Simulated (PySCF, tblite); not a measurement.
**C4H7AsN radical: geometry, infrared bands and EPR parameters**

What infrared bands and EPR parameters should C4H7AsN radical (`C[AsH]C[CH]C#N`) show?

Computed with tblite 0.8.0 and PySCF 2.14.0, with density-fitted response routines of our own, on a single molecule in the gas phase. Atoms count from 0, in the outputs and in this text.

## 1. The starting structure

13 atoms, charge 0, multiplicity 2; geometry from: force field or distance geometry start.

Bonds of the start (Å): C0–As1 1.97, As1–C2 1.96, C2–C3 1.53, C3–C4 1.46, C4–N5 1.16, C0–H6 1.10, C0–H7 1.11, C0–H8 1.12, As1–H9 1.55, C2–H10 1.11, C2–H11 1.10, C3–H12 1.14.

## 2. Optimising the geometry with GFN2-xTB

Job settings and geometry (Å):

```
{"job": {"kind": "relax", "xc": "GFN2-xTB", "basis": "xTB"}, "charge": 0, "multiplicity": 2}
C      2.139400     0.164100     0.496700
As     0.860100    -1.219200    -0.080700
C     -0.811400    -0.411200    -0.694400
C     -1.229400     0.527200     0.444700
C     -2.478600     1.225700     0.180800
N     -3.470000     1.785200    -0.036400
H      3.124200    -0.116600     0.092700
H      2.196900     0.122700     1.608300
H      1.829600     1.185100     0.167100
H      1.520000    -2.119700    -1.157200
H     -1.625500    -1.167700    -0.773800
H     -0.695800     0.181600    -1.608200
H     -1.363900    -0.156800     1.342700
```

Command:

```console
$ OMP_NUM_THREADS=1 python probes_run.py task.json out
```

The driver reads the jobs from task.json and runs them one after another.

Standard output:

```text
step      E/eV     max force
  0    -469.36666    3.312
  1    -469.74105    2.271
  2    -469.96668    7.624
  3    -470.08621    5.990
  4    -470.26110    1.522
  5    -470.32766    0.769
  6    -470.40658    1.469
  7    -470.47673    1.315
  8    -470.54499    0.891
  9    -470.61618    1.039
 10    -470.65984    1.019
 11    -470.68462    0.459
 12    -470.69742    0.300
 13    -470.70824    0.413
 14    -470.71787    0.347
 15    -470.72509    0.252
 16    -470.72979    0.143
 17    -470.73312    0.255
 18    -470.73613    0.259
 19    -470.73940    0.169
 20    -470.74303    0.161
 21    -470.74689    0.220
 22    -470.75102    0.288
 23    -470.75544    0.256
 24    -470.75975    0.194
 25    -470.76369    0.145
 26    -470.76714    0.201
 27    -470.76998    0.176
 28    -470.77257    0.161
 29    -470.77537    0.152
 30    -470.77837    0.144
 31    -470.78122    0.138
 32    -470.78372    0.131
 33    -470.78588    0.137
 34    -470.78781    0.204
 35    -470.78997    0.237
 36    -470.79268    0.212
 37    -470.79615    0.212
 38    -470.80115    0.251
 39    -470.80902    0.239
 40    -470.81930    0.277
 41    -470.83173    0.748
 42    -470.83171    1.163
 43    -470.85602    0.882
 44    -470.87025    0.703
 45    -470.88906    0.590
 46    -470.89148    1.518
 47    -470.90531    0.356
 48    -470.91029    0.195
 49    -470.91845    0.453
 50    -470.92535    0.409
 51    -470.93786    0.385
 52    -470.94718    0.229
 53    -470.96154    0.280
 54    -470.96775    0.927
 55    -470.97638    0.410
 56    -470.97686    0.412
 57    -470.98331    0.201
 58    -470.98726    0.365
 59    -470.99143    0.312
 60    -470.99358    0.211
 61    -470.99485    0.118
 62    -470.99640    0.150
 63    -470.99930    0.355
 64    -471.00298    0.189
 65    -471.00654    0.153
 66    -471.00829    0.154
 67    -471.00975    0.121
 68    -471.01128    0.150
 69    -471.01388    0.163
 70    -471.01675    0.181
 71    -471.01926    0.148
 72    -471.02119    0.180
 73    -471.02288    0.107
 74    -471.02429    0.182
 75    -471.02564    0.100
 76    -471.02669    0.102
 77    -471.02752    0.075
 78    -471.02859    0.087
 79    -471.02996    0.082
 80    -471.03127    0.090
 81    -471.03222    0.070
 82    -471.03260    0.079
 83    -471.03279    0.066
 84    -471.03290    0.051
 85    -471.03302    0.026
 86    -471.03307    0.022
 87    -471.03312    0.014
 88    -471.03315    0.014
 89    -471.03317    0.015
 90    -471.03319    0.019
 91    -471.03322    0.023
 92    -471.03327    0.026
 93    -471.03335    0.028
 94    -471.03344    0.025
 95    -471.03354    0.030
 96    -471.03361    0.034
 97    -471.03369    0.034
 98    -471.03381    0.034
 99    -471.03398    0.039
100    -471.03414    0.031
101    -471.03425    0.027
102    -471.03431    0.030
103    -471.03437    0.041
104    -471.03445    0.047
105    -471.03453    0.045
106    -471.03458    0.035
107    -471.03461    0.025
108    -471.03466    0.018
109    -471.03472    0.025
110    -471.03479    0.023
111    -471.03483    0.019
112    -471.03485    0.026
113    -471.03488    0.035
114    -471.03493    0.043
115    -471.03502    0.041
116    -471.03511    0.028
117    -471.03515    0.020
118    -471.03520    0.019
119    -471.03524    0.020
120    -471.03529    0.014
121    -471.03531    0.009
```

The steps of the relaxation: (not every step is listed)

```csv
step,energy from step 0 (eV),largest force (eV/Å)
0,0.0000,3.3116
1,-0.3744,2.2710
2,-0.6000,7.6237
3,-0.7195,5.9895
4,-0.8944,1.5222
5,-0.9610,0.7695
6,-1.0399,1.4689
7,-1.1101,1.3153
8,-1.1783,0.8907
18,-1.3695,0.2590
28,-1.4059,0.1605
38,-1.4345,0.2512
48,-1.5436,0.1950
58,-1.6206,0.3648
68,-1.6446,0.1497
78,-1.6619,0.0867
88,-1.6665,0.0137
98,-1.6671,0.0341
108,-1.6680,0.0178
116,-1.6684,0.0282
117,-1.6685,0.0201
118,-1.6685,0.0191
119,-1.6686,0.0198
120,-1.6686,0.0143
121,-1.6686,0.0094
```

Close pairs (by a distance rule), those that changed most:

```csv
bond,before (Å),after (Å),change (Å)
As1–C2,1.955,2.062,+0.107
C3–C4,1.455,1.368,-0.087
C2–C3,1.534,1.452,-0.082
C3–H12,1.137,1.081,-0.056
As1–H9,1.551,1.511,-0.040
C0–H8,1.117,1.089,-0.028
C0–H7,1.114,1.090,-0.024
C2–H10,1.114,1.091,-0.023
```

The final coordinates are the input of the step that follows.

## 3. Vibrational analysis with GFN2-xTB

Job settings and geometry (Å):

```
{"job": {"kind": "ir", "xc": "GFN2-xTB", "basis": "xTB"}, "charge": 0, "multiplicity": 2}
C      1.746530     0.440503     0.280820
As     0.947987    -1.355441     0.237342
C     -0.854319    -0.791220    -0.590931
C     -1.675194    -0.094003     0.383113
C     -1.609204     1.262676     0.546367
N     -1.554320     2.416015     0.663077
H      2.821673     0.366589     0.440813
H      1.319186     1.009360     1.106375
H      1.563053     0.984704    -0.644364
H      1.519245    -1.713319    -1.115350
H     -1.320907    -1.716523    -0.932923
H     -0.585000    -0.155859    -1.435666
H     -2.323119    -0.652996     1.043600
```

Standard output:

```text
mode    cm-1     km/mol
  1      50.4      5.96
  2      61.9      6.01
  3     141.6      0.10
  4     170.0      3.66
  5     194.5      0.44
  6     247.2      3.02
  7     394.9      1.77
  8     449.7     59.05
  9     543.3      6.70
 10     578.8     50.99
 11     608.6     17.07
 12     668.8      2.12
 13     702.0     33.82
 14     778.7      4.77
 15     834.1     32.90
 16     895.5     72.95
 17     976.2      3.05
 18    1084.3     29.62
 19    1103.1     10.86
 20    1173.2      3.22
 21    1315.3      1.95
 22    1350.5      1.29
 23    1424.6      0.97
 24    1443.7      2.30
 25    1453.1      4.91
 26    1877.7    760.82
 27    2236.0    125.93
 28    2945.2     16.93
 29    2956.8     21.44
 30    2987.8     16.83
 31    2989.5     18.86
 32    2992.9     21.25
 33    3057.3     15.38
```

The strongest bands and the atoms that carry them (share of the mass-weighted mode):

```
cm⁻¹  km/mol                                  atoms
 450    59.0                      C2 63 %, As1 11 %
 579    51.0                      C0 64 %, As1 17 %
 702    33.8                                H9 84 %
 834    32.9    H6 23 %, H8 18 %, H10 15 %, C2 14 %
 896    73.0     H9 34 %, H7 27 %, H8 16 %, C0 16 %
1084    29.6  H11 39 %, H10 21 %, H12 19 %, C2 14 %
1878   760.8                                H9 99 %
2236   125.9                       C4 61 %, N5 37 %
```

## 4. g tensor and hyperfine couplings: B3LYP/def2-TZVP-core+pcH-1

Same as in step 3 but for these lines:

```diff
@@ -1,2 +1,2 @@
-{"job": {"kind": "ir", "xc": "GFN2-xTB", "basis": "xTB"}, "charge": 0, "multiplicity": 2}
+{"job": {"kind": "epr", "basis": "pcH-1"}, "charge": 0, "multiplicity": 2}
 C      1.746530     0.440503     0.280820
```

Level: UKS B3LYP, def2-TZVP-core on As, pcH-1 on C H N, non-relativistic, mean-field spin-orbit, GIAO.

Standard output:

```text
UKS, coarse grid
  cycle   1  E = -2447.17998664  |g| = 1.40e+00
  cycle   2  E = -2447.00419477  |g| = 9.39e-01
  cycle   3  E = -2447.00152045  |g| = 8.23e-01
  cycle   4  E = -2447.26020846  |g| = 2.40e-01
  cycle   5  E = -2447.27927319  |g| = 5.13e-02
  cycle   6  E = -2447.28054072  |g| = 1.48e-02
  cycle   7  E = -2447.28067339  |g| = 4.45e-03
  cycle   8  E = -2447.28069607  |g| = 2.06e-03
  cycle   9  E = -2447.28070228  |g| = 9.49e-04
UKS, final grid
  cycle   1  E = -2447.28074604  |g| = 1.35e-03
  cycle   2  E = -2447.28074334  |g| = 2.87e-03
  cycle   3  E = -2447.28074708  |g| = 5.22e-04
  cycle   4  E = -2447.28074722  |g| = 1.48e-04
  cycle   5  E = -2447.28074727  |g| = 1.02e-04
  cycle   6  E = -2447.28074729  |g| = 4.26e-05
  cycle   7  E = -2447.28074729  |g| = 4.84e-06
E = -2447.28074729 Eh   <S^2> = 0.7631 (exact 0.7500)
g shifts (ppm)      1          2          3
  rmc          -180       -180       -180
  gc             -9         38         42
  oz_so        -493       2614       6556
  total        -682       2472       6418
hyperfine (MHz)  atom isotope    a_iso     a_fc   dipolar eigenvalues
    0   13C      -1.88      -1.96     -0.40     -0.36      0.76
    1  75As      48.55      52.42    -47.27    -45.40     92.67
    2   13C     -32.11     -32.13     -2.29      0.71      1.59
    3   13C      64.41      64.47    -61.38    -60.70    122.08
    4   13C     -54.88     -54.90    -18.18     -1.94     20.11
    5   14N       8.60       8.62    -17.50    -13.47     30.97
    6    1H       4.77       4.77     -1.19     -0.31      1.51
    7    1H      -0.21      -0.24     -2.29     -0.49      2.78
    8    1H       3.95       3.94     -1.72     -0.45      2.17
    9    1H      10.00       9.89     -2.95      0.14      2.81
   10    1H      40.47      40.49     -3.38     -2.66      6.04
   11    1H      34.51      34.54     -3.12     -2.28      5.41
   12    1H     -51.66     -51.68    -28.14     -1.09     29.23
```

Wall time 2.6 min (1 thread of Arm Neoverse V2, shared host); peak memory 1.1 GiB.

Principal g values 2.00164, 2.00479, 2.00874; g(iso) = 2.00506, against 2.00232 for a free electron.

Mean a(iso) over the nuclei that a row names, and the largest dipolar term of the row (other rows stand at the frozen geometry):

| nuclei | isotope | a(iso) (MHz) | a(iso) (G, at g = 2.0023) | largest dipolar term (MHz) |
| --- | --- | --- | --- | --- |
| C3 | 13C | 64.4 | 23.0 | 122.1 |
| C4 | 13C | -54.9 | -19.6 | 20.1 |
| H12 | 1H | -51.7 | -18.4 | 29.2 |
| As1 | 75As | 48.5 | 17.3 | 92.7 |
| H10, H11 | 1H | 37.5 | 13.4 | 6.0 |
| C2 | 13C | -32.1 | -11.5 | -2.3 |
| H9 | 1H | 10.0 | 3.6 | -2.9 |
| N5 | 14N | 8.6 | 3.1 | 31.0 |
| H6, H7, H8 | 1H | 2.8 | 1.0 | 2.8 |
| C0 | 13C | -1.9 | -0.7 | 0.8 |

Mulliken spin populations:

C0 0.00; As1 0.13; C2 -0.07; C3 0.76; C4 -0.19; N5 0.37; H6 0.00; H7 0.00; H8 0.00; H9 0.01; H10 0.02; H11 0.01; H12 -0.03

In first order the couplings over 0.8 MHz of 1H, 75As, 14N give 576 distinct lines over 109.9 G, if the averaged nuclei exchange fast.

The fields below are evaluated on a grid from the run's orbitals.

ELF in a plane through or near 5 of the atoms.

Ten even steps from ' ' (0.00) to '@' (1.00):
```
                                                        
                                                        
                                                        
              ..==++==..        ====--                  
            ::##@@@@@@++      **@@@@@@==                
          ..**@@@@@@@@%%::  ..@@@@@@@@##                
          ..++@@@@@@@@%%::::==%%@@@@@@--                
              ==%%@@%%++--****::--**==..                
                ..::------**##..::%%##**++--::          
          ......--++++==::--==++##%%**##**==::          
        ==%%%%##++++**++..    ..--**##%%++::..          
      ..**@@@@%%**--++**::    ..++####%%++::            
        ==####**==++**++::    ==**..++==**--..          
          ........::====..    ==##%%%%%%**--::          
                  ..::::    ..==##--::****==::          
                            ..**%%@@@@%%##==..          
                              ==##%%%%%%**::            
                              ..--==++==::              
                                                        
                                                        
```
The map spans 10.7 Å across and 9.9 Å up, centred on the molecule. Atoms in the plane (x, y in Å): C2 (0.8, 1.0), C4 (1.7, -1.3), N5 (1.7, -2.3), H9 (-1.7, 1.9), H10 (1.2, 2.0).

On the surface of density 0.002 e/bohr³ the electrostatic potential runs from -1.78 V near N5 to 1.32 V near H12.

The spin density lies nearest to C3 42 %; N5 25 %; C4 9 % (beta excess); As1 8 %.

## 5. Results

| quantity | value |
| --- | --- |
| strongest single infrared mode (GFN2-xTB) | 1878 cm⁻¹, 761 km/mol |
| zero-point energy (GFN2-xTB) | 58.2 kcal/mol |
| g(iso) (B3LYP) | 2.00506 |
| ⟨S²⟩ | 0.763 (exact 0.75) |
| largest a(iso) (averaged by class) | 13C on C3, 64.4 MHz |
| surface potential, least and greatest | -1.78 V and 1.32 V |

What this shows: The optimisation took 121 steps and gained 1.669 eV; among the close pairs (by a distance rule), As1–C2 changed most, from 1.955 to 2.062 Å. No mode is imaginary among the 33: a minimum at this level. The strongest single mode, at 1878 cm⁻¹, moves mainly H9. GFN2-xTB is a fitted tight-binding method: band positions and strengths are rough. Its intensities can rank the bands wrongly. C3 carries the largest spin population, 0.76 e. The isotropic g lies 2.7 ppt above the free-electron value. The hyperfine terms hold no scalar relativity, which the heavier nuclei need.
